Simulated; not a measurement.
**AlClH₂MgO with the probe Li+: a probe moved round a molecule**

Computed with an electronic-structure code. Level: RKS PBE-D4/def2-SVP.

### 1 Starting geometry

SMILES `[OH][Mg][AlH][Cl]`, 6 atoms, charge 0, spin multiplicity 1.

Atoms are counted from 1 here; the program's logs count them from 0.

Bond lengths: O1–Mg2 1.779 Å, O1–H5 0.961 Å, Al3–Cl4 2.147 Å, Al3–H6 1.610 Å. Angles: Mg2–O1–H5 174.4°, Cl4–Al3–H6 112.7°.

Coordinates:

```mol
AlClH2MgO
  3D, bonds by distance, orders not assigned

  6  4  0  0  0  0  0  0  0  0999 V2000
    0.0554    1.4471   -2.2841 O   0  0
    0.1041    0.4855   -0.7876 Mg  0  0
    0.2042   -0.9707    1.4687 Al  0  0
   -1.7059   -1.2622    2.4049 Cl  0  0
   -0.0632    1.9778   -3.0769 H   0  0
    1.4054   -1.6776    2.2749 H   0  0
  1  2  8  0
  1  5  8  0
  3  4  8  0
  3  6  8  0
M  END
```

This geometry comes from a loose relaxation at PBE in a small basis, which is not shown.

### 4 Setting up the map

The probe is moved over the molecule's main plane (x and y are the axes of that plane, centred on the molecule).

First coordinate, x of the probe's Li atom: 15 values from −7.07 Å. Second coordinate, y of the probe's Li atom: 11 values from −5.05 Å.

Nothing else is relaxed (molecule and probe rigid). Energies count from molecule and probe far apart, each relaxed in its own basis (no counterpoise correction). Points are written as (first, second).

The probe Li+ moves over a plane: the molecule's main plane. The molecule is turned into the frame of its main axes, as the inputs below show.

(The set-up runs are not shown.)

### 5 Point (−7.07 Å, 0.00 Å)

input.yaml reads:

```yaml
crystal:
  periodic: [false, false, false]
  atoms:
    - { symbol: O, position_ang: [-2.940184, 0.311817, 7.3e-05] }
    - { symbol: Mg, position_ang: [-1.205624, -0.129126, -0.000121] }
    - { symbol: Al, position_ang: [1.372885, -0.905489, 4.5e-05] }
    - { symbol: Cl, position_ang: [2.772923, 0.722798, 3.0e-06] }
    - { symbol: H, position_ang: [-3.710967, 0.889117, -0.000138] }
    - { symbol: H, position_ang: [2.092211, -2.343752, 0.000281] }
    - { symbol: Li, position_ang: [-7.07, 0.0, 0.0] }
total_charge: 1
basis:
  gaussian: { orbitals: def2-SVP }
hamiltonian:
  xc: pbe
  dispersion: d4
output:
  forces: true
```

Command:

```
$ dft run input.yaml --threads 1 --pin off --max-ram 2560MiB --backend cpu --events-out ev --progress --plain --runs-dir out
```

**Question.** How long does this run take on 1 thread of Arm Neoverse V2, shared host, and how much memory does it need?

About 2.7 s, with a peak of 0.12 GiB.
